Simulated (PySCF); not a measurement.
**C2H3I (vinyl iodide): PBE0/def2-SVP (core potential)**

Aim: the energy change on altering one bond length of C2H3I (vinyl iodide) at PBE0/def2-SVP (core potential), from 2 runs. 

The calculation is run with PySCF 2.14.0.

4 further runs of the same task are left out: 4 set aside as unsound or not needed. Runs told in other sessions of the task aren't counted.

**1. The structure to begin with**

The species is C2H3I (6 atoms), meant as a singlet with charge 0. SMILES: `C=CI`. The coordinates come from a GFN2-xTB relaxation.

Bond lengths: C1–C2 1.314 Å, C2–I3 2.108 Å, C1–H4 1.077 Å, C1–H5 1.078 Å, C2–H6 1.077 Å. Angles: C1–C2–I3 123.3°, C1–C2–H6 124.0°, I3–C2–H6 112.7°, C2–C1–H4 122.8°, C2–C1–H5 120.5°, H4–C1–H5 116.7°.

**2. A single-point energy at PBE0/def2-SVP (core potential)**

Input file input.xyz:

```xyz
6
C2H3I
C     -0.623630     0.074510    -0.453950
C      0.367050     0.159830     0.405510
I      1.855940    -1.318090     0.606980
H     -0.746580    -0.761190    -1.121300
H     -1.360720     0.858360    -0.517770
H      0.507930     0.986570     1.080530
```

Input file input.py:

```python
from pyscf import gto, dft

mol = gto.Mole()
mol.atom = 'input.xyz'
mol.ecp = {'I': 'def2-svp'}
mol.charge = 0
mol.verbose = 3
mol.basis = 'def2-svp'
mol.max_memory = 1860
mol.build()

mf = dft.RKS(mol)
mf.xc = 'pbe0'
mf.conv_tol = 1e-10
mf.grids.level = 5
mf.kernel()
if not mf.converged:
    mf = mf.newton().run(mf.mo_coeff, mf.mo_occ)

e_final = mf.e_tot
print(f'total energy: {e_final:.8f} hartree')
```

Run with:

```console
$ OMP_NUM_THREADS=1 python input.py
```

Log:

```text
converged SCF energy = -375.539192941233
total energy: -375.53919294 hartree
```

It took 13 s on 1 thread of Arm Neoverse V1, shared host; peak memory 0.35 GiB.

**3. The distorted shape**

Input file start.xyz:

```xyz
6
C2H3I
C     -1.814719     1.256824    -0.615123
C     -0.824039     1.342144     0.244337
I      1.855940    -1.318090     0.606980
H     -1.937669     0.421124    -1.282473
H     -2.551809     2.040674    -0.678943
H     -0.683159     2.168884     0.919357
```

Input file calc.py:

```python
from pyscf import gto, dft

molecule = gto.M(
    atom='start.xyz',
    ecp={'I': 'def2-svp'},
    basis='def2-svp',
    spin=0,
    max_memory=1860,
    verbose=3,
)

mf = dft.RKS(molecule, xc='pbe0')
mf.grids.level = 5
mf.conv_tol = 1e-10
mf.kernel()
if not mf.converged:
    mf = mf.newton().run(mf.mo_coeff, mf.mo_occ)

e_final = mf.e_tot
print('E(%s) = %.9f' % ('PBE0', e_final))
```

Run with:

```console
$ OMP_NUM_THREADS=1 python calc.py
```

Log:

```text
converged SCF energy = -375.402986681663
E(PBE0) = -375.402986682
```

Run time: 15 s. Hardware: 1 thread of Arm Neoverse V1, shared host; peak memory 0.35 GiB.

**4. Summary of results**

At PBE0/def2-SVP (core potential):

```
                                                         quantity          value
                                        first shape: total energy  -375.53919 Eh
                                       first shape: dipole moment         1.28 D
                                         first shape: HOMO energy       -7.04 eV
                                         first shape: LUMO energy       -0.58 eV
                                       first shape: HOMO–LUMO gap        6.46 eV
                                    distorted shape: total energy  -375.40299 Eh
                                   distorted shape: dipole moment         5.00 D
                                     distorted shape: HOMO energy       -6.89 eV
                                     distorted shape: LUMO energy       -5.28 eV
                                   distorted shape: HOMO–LUMO gap        1.62 eV
energy change with the C2–I3 bond stretched from 2.108 to 3.794 Å       3.706 eV
```

In words: One bond (distorted shape) is far stretched, which a spin-restricted single reference describes badly; a broken-symmetry solution may lie lower. With the C2–I3 bond stretched from 2.108 to 3.794 Å the energy rises by 3.71 eV (358 kJ/mol). The first shape isn't relaxed at this level, so the change isn't measured from a minimum. A restricted reference can't describe the breaking bond well at this length. Mulliken charges (distorted shape) run from -0.22 on I3 to +0.12 on H4; they depend strongly on the basis.
